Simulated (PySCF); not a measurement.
# C₂H₄Al₂Cl₂: core binding energies at several levels of theory, part 2 of 4

PySCF 2.14.0. Atoms count from 0. The steps go on from the part before.

**4. X-ray photoelectron lines: PBE0, X2C**

The job: settings as JSON, then the geometry in Å.

```
{"job": {"kind": "xps", "xc": "PBE0"}, "charge": 0, "multiplicity": 1}
C      3.095361    -0.362375     0.255216
C      2.040099     0.216033     0.051621
Al     0.399965     1.126357    -0.266586
Cl    -0.718917     0.000557    -1.939333
Al    -2.251811    -0.787582    -0.389091
Cl    -1.137727     0.376442     1.278489
H      4.026168    -0.871527     0.435210
H      0.217497     2.672310    -0.472037
H     -1.993891    -2.327645    -0.174885
H     -3.627578    -0.063959    -0.652419
```

With the program's defaults for keys left out, this is: delta-SCF UKS PBE0, pcX-2 on the ionised atom, pcseg-1 elsewhere, spin-free X2C.

What it wrote:

```text
ground state, core basis on atom 0 (C), 151 functions
  cycle   1  E = -1486.58076306  |g| = 4.18e-01
  cycle   2  E = -1486.58180974  |g| = 4.15e-01
  cycle   3  E = -1486.62899752  |g| = 1.10e-01
  cycle   4  E = -1486.63156620  |g| = 4.85e-02
  cycle   5  E = -1486.63218273  |g| = 5.02e-03
  cycle   6  E = -1486.63219398  |g| = 1.60e-03
  cycle   7  E = -1486.63219110  |g| = 1.14e-04
  E(ground) = -1486.63259846 Eh
hole in C 1s of atom 0
  cycle   1  E = -1475.39508407  |g| = 1.51e+00
  cycle   2  E = -1472.96359760  |g| = 2.16e+00
  cycle   3  E = -1475.78062231  |g| = 4.87e-01
  cycle   4  E = -1475.87417288  |g| = 4.39e-01
  cycle   5  E = -1475.95292937  |g| = 1.64e-01
  cycle   6  E = -1475.96478275  |g| = 2.39e-02
  cycle   7  E = -1475.96522277  |g| = 9.46e-03
  cycle   8  E = -1475.96537574  |g| = 4.82e-03
  cycle   9  E = -1475.96547740  |g| = 2.79e-03
  cycle  10  E = -1475.96551201  |g| = 1.14e-03
  cycle  11  E = -1475.96551562  |g| = 2.28e-04
  E(ion) = -1475.96590628 Eh   <S^2> = 0.8094   hole on atom = 1.000   binding energy = 290.255 eV
ground state, core basis on atom 1 (C), 151 functions
  cycle   1  E = -1486.63333637  |g| = 6.21e-02
  cycle   2  E = -1486.63271010  |g| = 5.47e-02
  cycle   3  E = -1486.63293572  |g| = 4.63e-02
  cycle   4  E = -1486.63349135  |g| = 9.64e-04
  cycle   5  E = -1486.63348932  |g| = 1.07e-04
  E(ground) = -1486.63396358 Eh
hole in C 1s of atom 1
  cycle   1  E = -1475.41888201  |g| = 1.51e+00
  cycle   2  E = -1473.34111458  |g| = 2.01e+00
  cycle   3  E = -1475.81864433  |g| = 4.71e-01
  cycle   4  E = -1475.96342193  |g| = 2.16e-01
  cycle   5  E = -1475.97387032  |g| = 1.53e-01
  cycle   6  E = -1475.98501812  |g| = 3.48e-02
  cycle   7  E = -1475.98573746  |g| = 7.29e-03
  cycle   8  E = -1475.98586782  |g| = 4.48e-03
  cycle   9  E = -1475.98596893  |g| = 2.04e-03
  cycle  10  E = -1475.98599489  |g| = 5.81e-04
  cycle  11  E = -1475.98599430  |g| = 1.69e-04
  E(ion) = -1475.98641974 Eh   <S^2> = 0.8088   hole on atom = 1.000   binding energy = 289.734 eV
ground state, core basis on atom 2 (Al), 162 functions
  cycle   1  E = -1486.67466303  |g| = 1.78e-01
  cycle   2  E = -1486.67470800  |g| = 3.02e-02
  cycle   3  E = -1486.67467136  |g| = 2.96e-02
  cycle   4  E = -1486.67483445  |g| = 1.27e-02
  cycle   5  E = -1486.67487594  |g| = 1.05e-03
  cycle   6  E = -1486.67487591  |g| = 7.75e-05
  E(ground) = -1486.67525699 Eh
hole in Al 1s of atom 2
  cycle   1  E = -1428.09721910  |g| = 4.02e+00
  cycle   2  E = -1428.25777997  |g| = 1.93e+00
  cycle   3  E = -1428.55831116  |g| = 9.76e-01
  cycle   4  E = -1428.98039932  |g| = 5.17e-01
  cycle   5  E = -1429.10905776  |g| = 1.54e-01
  cycle   6  E = -1429.12228891  |g| = 1.91e-02
  cycle   7  E = -1429.12248704  |g| = 2.92e-03
  cycle   8  E = -1429.12249384  |g| = 8.77e-04
  cycle   9  E = -1429.12249389  |g| = 2.03e-04
  E(ion) = -1429.12284098 Eh   <S^2> = 0.7518   hole on atom = 1.000   binding energy = 1566.081 eV
hole in Al 2p of atom 2
  cycle   1  E = -1483.40596475  |g| = 1.09e+00
  cycle   2  E = -1483.27622485  |g| = 9.84e-01
  cycle   3  E = -1483.54584531  |g| = 5.14e-01
  cycle   4  E = -1483.68146343  |g| = 1.43e-01
  cycle   5  E = -1483.69057540  |g| = 4.83e-02
  cycle   6  E = -1483.69188418  |g| = 5.05e-03
  cycle   7  E = -1483.69190149  |g| = 1.24e-03
  cycle   8  E = -1483.69190435  |g| = 4.85e-04
  E(ion) = -1483.69224908 Eh   <S^2> = 0.7522   hole on atom = 1.004   binding energy = 81.172 eV
  2p3/2 = 81.130 eV   2p1/2 = 81.568 eV
ground state, core basis on atom 3 (Cl), 162 functions
  cycle   1  E = -1486.81576792  |g| = 3.22e-01
  cycle   2  E = -1486.81588009  |g| = 2.90e-02
  cycle   3  E = -1486.81581508  |g| = 2.62e-02
  cycle   4  E = -1486.81592365  |g| = 1.52e-02
  cycle   5  E = -1486.81598120  |g| = 2.05e-03
  cycle   6  E = -1486.81598245  |g| = 1.50e-04
  E(ground) = -1486.81619653 Eh
hole in Cl 1s of atom 3
  cycle   1  E = -1381.69424678  |g| = 5.51e+00
  cycle   2  E = -1382.38330056  |g| = 1.98e+00
  cycle   3  E = -1382.82696900  |g| = 5.47e-01
  cycle   4  E = -1382.88671187  |g| = 3.43e-01
  cycle   5  E = -1382.94339408  |g| = 1.35e-01
  cycle   6  E = -1382.95257622  |g| = 1.53e-02
  cycle   7  E = -1382.95271249  |g| = 4.05e-03
  cycle   8  E = -1382.95272215  |g| = 3.65e-04
  E(ion) = -1382.95289963 Eh   <S^2> = 0.7512   hole on atom = 1.000   binding energy = 2826.264 eV
hole in Cl 2p of atom 3
  cycle   1  E = -1478.74920246  |g| = 1.66e+00
  cycle   2  E = -1478.90818049  |g| = 1.10e+00
  cycle   3  E = -1479.19782231  |g| = 1.97e-01
  cycle   4  E = -1479.19715256  |g| = 2.06e-01
  cycle   5  E = -1479.21942636  |g| = 3.93e-02
  cycle   6  E = -1479.22027501  |g| = 7.19e-03
  cycle   7  E = -1479.22030306  |g| = 5.44e-04
  cycle   8  E = -1479.22030350  |g| = 2.13e-04
  E(ion) = -1479.22051173 Eh   <S^2> = 0.7517   hole on atom = 1.001   binding energy = 206.689 eV
  2p3/2 = 206.193 eV   2p1/2 = 207.838 eV
ground state, core basis on atom 4 (Al), 162 functions
  cycle   1  E = -1486.67263700  |g| = 1.78e-01
  cycle   2  E = -1486.67271012  |g| = 2.82e-02
  cycle   3  E = -1486.67274904  |g| = 2.16e-02
  cycle   4  E = -1486.67285892  |g| = 4.81e-03
  cycle   5  E = -1486.67286445  |g| = 1.78e-03
  cycle   6  E = -1486.67286697  |g| = 9.23e-05
  E(ground) = -1486.67331391 Eh
hole in Al 1s of atom 4
  cycle   1  E = -1428.10245932  |g| = 4.02e+00
  cycle   2  E = -1425.32337810  |g| = 2.61e+00
  cycle   3  E = -1412.74620004  |g| = 3.49e+00
  cycle   4  E = -1428.95186483  |g| = 4.94e-01
  cycle   5  E = -1428.99815766  |g| = 4.65e-01
  cycle   6  E = -1429.10577861  |g| = 1.85e-01
  cycle   7  E = -1429.12102952  |g| = 6.97e-02
  cycle   8  E = -1429.12425729  |g| = 1.44e-02
  cycle   9  E = -1429.12437502  |g| = 3.44e-03
  cycle  10  E = -1429.12438279  |g| = 8.46e-04
  cycle  11  E = -1429.12438414  |g| = 1.48e-04
  E(ion) = -1429.12480432 Eh   <S^2> = 0.7519   hole on atom = 1.000   binding energy = 1565.975 eV
hole in Al 2p of atom 4
  cycle   1  E = -1483.41105561  |g| = 1.08e+00
  cycle   2  E = -1483.31523998  |g| = 9.24e-01
  cycle   3  E = -1483.64748616  |g| = 2.52e-01
  cycle   4  E = -1483.68926264  |g| = 7.25e-02
  cycle   5  E = -1483.68884287  |g| = 7.88e-02
  cycle   6  E = -1483.69214848  |g| = 9.19e-03
  cycle   7  E = -1483.69219615  |g| = 1.71e-03
  cycle   8  E = -1483.69219812  |g| = 4.85e-04
  E(ion) = -1483.69262281 Eh   <S^2> = 0.7526   hole on atom = 1.004   binding energy = 81.109 eV
  2p3/2 = 81.077 eV   2p1/2 = 81.519 eV
```

Wall time 65 s (1 thread of Arm Neoverse V1, shared host); peak memory 0.71 GiB.

The holes in one table. −ε is the ground-state orbital energy:

| hole | stands for | environment | ΔSCF (eV; 2p as the shell's mean) | −ε (eV) | ⟨S²⟩ |
| --- | --- | --- | --- | --- | --- |
| C1s on C0 | C0 | terminal alkyne carbon | 290.26 | 278.8 | 0.809 |
| C1s on C1 | C1 | alkyne carbon | 289.73 | 278.2 | 0.809 |
| Al1s on Al2 | Al2 | aluminium bonded to C, 2 Cl, H, in a 4-membered ring | 1566.08 | 1532.0 | 0.752 |
| Al2p on Al2 | Al2 | aluminium bonded to C, 2 Cl, H, in a 4-membered ring | 81.28 | 74.8 | 0.752 |
| Cl1s on Cl3 | Cl3, Cl5 | chlorine bonded to 2 Al, in a 4-membered ring | 2826.26 | 2778.0 | 0.751 |
| Cl2p on Cl3 | Cl3, Cl5 | chlorine bonded to 2 Al, in a 4-membered ring | 206.74 | 198.5 | 0.752 |
| Al1s on Al4 | Al4 | aluminium bonded to 2 Cl, 2 H, in a 4-membered ring | 1565.97 | 1531.8 | 0.752 |
| Al2p on Al4 | Al4 | aluminium bonded to 2 Cl, 2 H, in a 4-membered ring | 81.22 | 74.6 | 0.753 |

Each hole run stands for the others of its class of like atoms.

With the spin-orbit splitting: Al2 2p3/2 81.13, 2p1/2 81.57 eV; Cl3 2p3/2 206.19, 2p1/2 207.84 eV; Al4 2p3/2 81.08, 2p1/2 81.52 eV. The table gives each 2p level as the mean over the whole 2p shell (two parts 2p3/2, one part 2p1/2), which differs a little from the single hole in the log.

**5. Core-electron binding energies: PBE, X2C**

Same as in step 4 but for these lines:

```diff
@@ -1,2 +1,2 @@
-{"job": {"kind": "xps", "xc": "PBE0"}, "charge": 0, "multiplicity": 1}
+{"job": {"kind": "xps", "xc": "PBE"}, "charge": 0, "multiplicity": 1}
 C      3.095361    -0.362375     0.255216
```

With the program's defaults for keys left out, this is: delta-SCF UKS PBE, pcX-2 on the ionised atom, pcseg-1 elsewhere, spin-free X2C.

What it wrote:

```text
ground state, core basis on atom 0 (C), 151 functions
  cycle   1  E = -1486.43318887  |g| = 5.19e-01
  cycle   2  E = -1486.34824841  |g| = 7.35e-01
  cycle   3  E = -1486.50460801  |g| = 1.90e-01
  cycle   4  E = -1486.51128283  |g| = 1.10e-01
  cycle   5  E = -1486.51452147  |g| = 1.84e-02
  cycle   6  E = -1486.51461651  |g| = 5.01e-03
  cycle   7  E = -1486.51462025  |g| = 5.36e-04
  cycle   8  E = -1486.51462114  |g| = 1.44e-04
  E(ground) = -1486.51507642 Eh
hole in C 1s of atom 0
  cycle   1  E = -1475.29246823  |g| = 1.52e+00
  cycle   2  E = -1470.00449459  |g| = 2.70e+00
  cycle   3  E = -1474.31031791  |g| = 1.17e+00
  cycle   4  E = -1475.76634966  |g| = 4.49e-01
  cycle   5  E = -1475.39529022  |g| = 6.47e-01
  cycle   6  E = -1475.84781562  |g| = 1.58e-01
  cycle   7  E = -1475.86257514  |g| = 3.92e-02
  cycle   8  E = -1475.86349887  |g| = 1.16e-02
  cycle   9  E = -1475.86358680  |g| = 5.20e-03
  cycle  10  E = -1475.86360653  |g| = 1.74e-03
  cycle  11  E = -1475.86361051  |g| = 6.06e-04
  cycle  12  E = -1475.86361409  |g| = 2.88e-04
  E(ion) = -1475.86405402 Eh   <S^2> = 0.7840   hole on atom = 1.000   binding energy = 289.829 eV
ground state, core basis on atom 1 (C), 151 functions
  cycle   1  E = -1486.51535118  |g| = 7.77e-02
  cycle   2  E = -1486.51279639  |g| = 1.03e-01
  cycle   3  E = -1486.51366027  |g| = 8.51e-02
  cycle   4  E = -1486.51557954  |g| = 6.74e-03
  cycle   5  E = -1486.51559459  |g| = 3.05e-04
  E(ground) = -1486.51612509 Eh
hole in C 1s of atom 1
  cycle   1  E = -1475.31401606  |g| = 1.52e+00
  cycle   2  E = -1469.05304542  |g| = 2.76e+00
  cycle   3  E = -1468.02381688  |g| = 1.99e+00
  cycle   4  E = -1475.61237762  |g| = 7.31e-01
  cycle   5  E = -1475.07110030  |g| = 1.05e+00
  cycle   6  E = -1475.87686158  |g| = 1.02e-01
  cycle   7  E = -1475.88158894  |g| = 3.20e-02
  cycle   8  E = -1475.88218151  |g| = 1.00e-02
  cycle   9  E = -1475.88225005  |g| = 4.02e-03
  cycle  10  E = -1475.88226187  |g| = 1.48e-03
  cycle  11  E = -1475.88226520  |g| = 1.14e-03
  cycle  12  E = -1475.88226773  |g| = 3.24e-04
  E(ion) = -1475.88275293 Eh   <S^2> = 0.7844   hole on atom = 1.000   binding energy = 289.349 eV
ground state, core basis on atom 2 (Al), 162 functions
  cycle   1  E = -1486.55688556  |g| = 2.28e-01
  cycle   2  E = -1486.55677101  |g| = 4.86e-02
  cycle   3  E = -1486.55619590  |g| = 6.36e-02
  cycle   4  E = -1486.55674385  |g| = 4.00e-02
  cycle   5  E = -1486.55716579  |g| = 3.98e-03
  cycle   6  E = -1486.55717126  |g| = 3.31e-04
  E(ground) = -1486.55759225 Eh
hole in Al 1s of atom 2
  cycle   1  E = -1428.00941801  |g| = 4.05e+00
  cycle   2  E = -1425.99880566  |g| = 2.73e+00
  cycle   3  E = -1420.77826069  |g| = 2.67e+00
  cycle   4  E = -1428.66631597  |g| = 8.39e-01
  cycle   5  E = -1428.77313826  |g| = 6.90e-01
  cycle   6  E = -1428.97870361  |g| = 3.08e-01
  cycle   7  E = -1429.04109402  |g| = 7.78e-02
  cycle   8  E = -1429.04512347  |g| = 1.73e-02
  cycle   9  E = -1429.04532529  |g| = 4.96e-03
  cycle  10  E = -1429.04534023  |g| = 1.41e-03
  cycle  11  E = -1429.04534175  |g| = 4.00e-04
  E(ion) = -1429.04573155 Eh   <S^2> = 0.7514   hole on atom = 1.000   binding energy = 1564.977 eV
hole in Al 2p of atom 2
  cycle   1  E = -1483.29751512  |g| = 1.10e+00
  cycle   2  E = -1482.16049063  |g| = 1.57e+00
  cycle   3  E = -1483.18358324  |g| = 8.08e-01
  cycle   4  E = -1483.50452584  |g| = 3.85e-01
  cycle   5  E = -1483.57771417  |g| = 1.32e-01
  cycle   6  E = -1483.58690374  |g| = 2.76e-02
  cycle   7  E = -1483.58747789  |g| = 6.94e-03
  cycle   8  E = -1483.58750399  |g| = 2.63e-03
  cycle   9  E = -1483.58751263  |g| = 1.08e-03
  cycle  10  E = -1483.58751185  |g| = 2.57e-04
  E(ion) = -1483.58789887 Eh   <S^2> = 0.7514   hole on atom = 1.003   binding energy = 80.809 eV
  2p3/2 = 80.783 eV   2p1/2 = 81.233 eV
ground state, core basis on atom 3 (Cl), 162 functions
  cycle   1  E = -1486.69937007  |g| = 4.11e-01
  cycle   2  E = -1486.69932500  |g| = 5.08e-02
  cycle   3  E = -1486.69777024  |g| = 8.54e-02
  cycle   4  E = -1486.69921553  |g| = 4.51e-02
  cycle   5  E = -1486.69973928  |g| = 5.61e-03
  cycle   6  E = -1486.69974544  |g| = 8.62e-04
  cycle   7  E = -1486.69974471  |g| = 1.60e-04
  E(ground) = -1486.69996493 Eh
hole in Cl 1s of atom 3
  cycle   1  E = -1381.62406290  |g| = 5.56e+00
  cycle   2  E = -1380.67233345  |g| = 2.81e+00
  cycle   3  E = -1372.26342141  |g| = 2.92e+00
  cycle   4  E = -1380.56473941  |g| = 1.35e+00
  cycle   5  E = -1380.58281884  |g| = 1.30e+00
  cycle   6  E = -1382.78536435  |g| = 3.85e-01
  cycle   7  E = -1382.88472380  |g| = 1.13e-01
  cycle   8  E = -1382.88154359  |g| = 1.37e-01
  cycle   9  E = -1382.88908762  |g| = 8.33e-02
  cycle  10  E = -1382.89254273  |g| = 1.72e-02
  cycle  11  E = -1382.89272637  |g| = 6.39e-03
  cycle  12  E = -1382.89275845  |g| = 2.31e-03
  cycle  13  E = -1382.89276057  |g| = 8.18e-04
  cycle  14  E = -1382.89275976  |g| = 1.67e-04
  E(ion) = -1382.89294802 Eh   <S^2> = 0.7509   hole on atom = 1.000   binding energy = 2824.733 eV
hole in Cl 2p of atom 3
  cycle   1  E = -1478.64783210  |g| = 1.68e+00
  cycle   2  E = -1478.03076318  |g| = 1.67e+00
  cycle   3  E = -1478.90311188  |g| = 5.81e-01
  cycle   4  E = -1478.97307568  |g| = 5.10e-01
  cycle   5  E = -1479.09242405  |g| = 2.32e-01
  cycle   6  E = -1479.12197947  |g| = 3.96e-02
  cycle   7  E = -1479.12286348  |g| = 5.68e-03
  cycle   8  E = -1479.12288362  |g| = 2.38e-03
  cycle   9  E = -1479.12288759  |g| = 6.28e-04
  cycle  10  E = -1479.12288642  |g| = 1.52e-04
  E(ion) = -1479.12310891 Eh   <S^2> = 0.7510   hole on atom = 1.001   binding energy = 206.177 eV
  2p3/2 = 205.691 eV   2p1/2 = 207.348 eV
ground state, core basis on atom 4 (Al), 162 functions
  cycle   1  E = -1486.55515018  |g| = 2.28e-01
  cycle   2  E = -1486.55509666  |g| = 4.50e-02
  cycle   3  E = -1486.55495205  |g| = 4.43e-02
  cycle   4  E = -1486.55533399  |g| = 2.01e-02
  cycle   5  E = -1486.55543055  |g| = 6.33e-03
  cycle   6  E = -1486.55544376  |g| = 3.88e-04
  E(ground) = -1486.55594858 Eh
hole in Al 1s of atom 4
  cycle   1  E = -1428.01362516  |g| = 4.04e+00
  cycle   2  E = -1423.09836760  |g| = 2.95e+00
  cycle   3  E = -1394.33441453  |g| = 5.82e+00
  cycle   4  E = -1419.72049476  |g| = 2.58e+00
  cycle   5  E = -1428.83852222  |g| = 5.32e-01
  cycle   6  E = -1428.91533446  |g| = 4.21e-01
  cycle   7  E = -1428.99513463  |g| = 2.95e-01
  cycle   8  E = -1429.03779898  |g| = 1.18e-01
  cycle   9  E = -1429.04504600  |g| = 3.62e-02
  cycle  10  E = -1429.04586528  |g| = 1.01e-02
  cycle  11  E = -1429.04592204  |g| = 3.69e-03
  cycle  12  E = -1429.04593069  |g| = 5.86e-04
  cycle  13  E = -1429.04592928  |g| = 1.66e-04
  E(ion) = -1429.04639721 Eh   <S^2> = 0.7515   hole on atom = 1.000   binding energy = 1564.915 eV
hole in Al 2p of atom 4
  cycle   1  E = -1483.30162996  |g| = 1.09e+00
  cycle   2  E = -1478.40018258  |g| = 2.05e+00
  cycle   3  E = -1476.51145119  |g| = 2.41e+00
  cycle   4  E = -1483.45372372  |g| = 4.20e-01
  cycle   5  E = -1483.53546521  |g| = 2.54e-01
  cycle   6  E = -1483.56318791  |g| = 1.92e-01
  cycle   7  E = -1483.56743377  |g| = 1.80e-01
  cycle   8  E = -1483.58601024  |g| = 3.28e-02
  cycle   9  E = -1483.58670622  |g| = 7.22e-03
  cycle  10  E = -1483.58674385  |g| = 1.96e-03
  cycle  11  E = -1483.58674625  |g| = 4.43e-04
  E(ion) = -1483.58721675 Eh   <S^2> = 0.7516   hole on atom = 1.003   binding energy = 80.783 eV
  2p3/2 = 80.768 eV   2p1/2 = 81.223 eV
```

Wall time 28 s (1 thread of Arm Neoverse V1, shared host); peak memory 0.56 GiB.

Binding energies by hole, beside the orbital energy of the ground state; the difference holds orbital relaxation and, for a density functional, its self-interaction error:

| hole | stands for | environment | ΔSCF (eV; 2p as the shell's mean) | −ε (eV) | ⟨S²⟩ |
| --- | --- | --- | --- | --- | --- |
| C1s on C0 | C0 | terminal alkyne carbon | 289.83 | 269.5 | 0.784 |
| C1s on C1 | C1 | alkyne carbon | 289.35 | 268.9 | 0.784 |
| Al1s on Al2 | Al2 | aluminium bonded to C, 2 Cl, H, in a 4-membered ring | 1564.98 | 1510.7 | 0.751 |
| Al2p on Al2 | Al2 | aluminium bonded to C, 2 Cl, H, in a 4-membered ring | 80.93 | 69.8 | 0.751 |
| Cl1s on Cl3 | Cl3, Cl5 | chlorine bonded to 2 Al, in a 4-membered ring | 2824.73 | 2749.3 | 0.751 |
| Cl2p on Cl3 | Cl3, Cl5 | chlorine bonded to 2 Al, in a 4-membered ring | 206.24 | 191.1 | 0.751 |
| Al1s on Al4 | Al4 | aluminium bonded to 2 Cl, 2 H, in a 4-membered ring | 1564.91 | 1510.5 | 0.752 |
| Al2p on Al4 | Al4 | aluminium bonded to 2 Cl, 2 H, in a 4-membered ring | 80.92 | 69.7 | 0.752 |

Each hole run stands for the others of its class of like atoms.

With the spin-orbit splitting: Al2 2p3/2 80.78, 2p1/2 81.23 eV; Cl3 2p3/2 205.69, 2p1/2 207.35 eV; Al4 2p3/2 80.77, 2p1/2 81.22 eV. The table gives each 2p level as the mean over the whole 2p shell (two parts 2p3/2, one part 2p1/2), which differs a little from the single hole in the log.

[end of part 2 of 4]
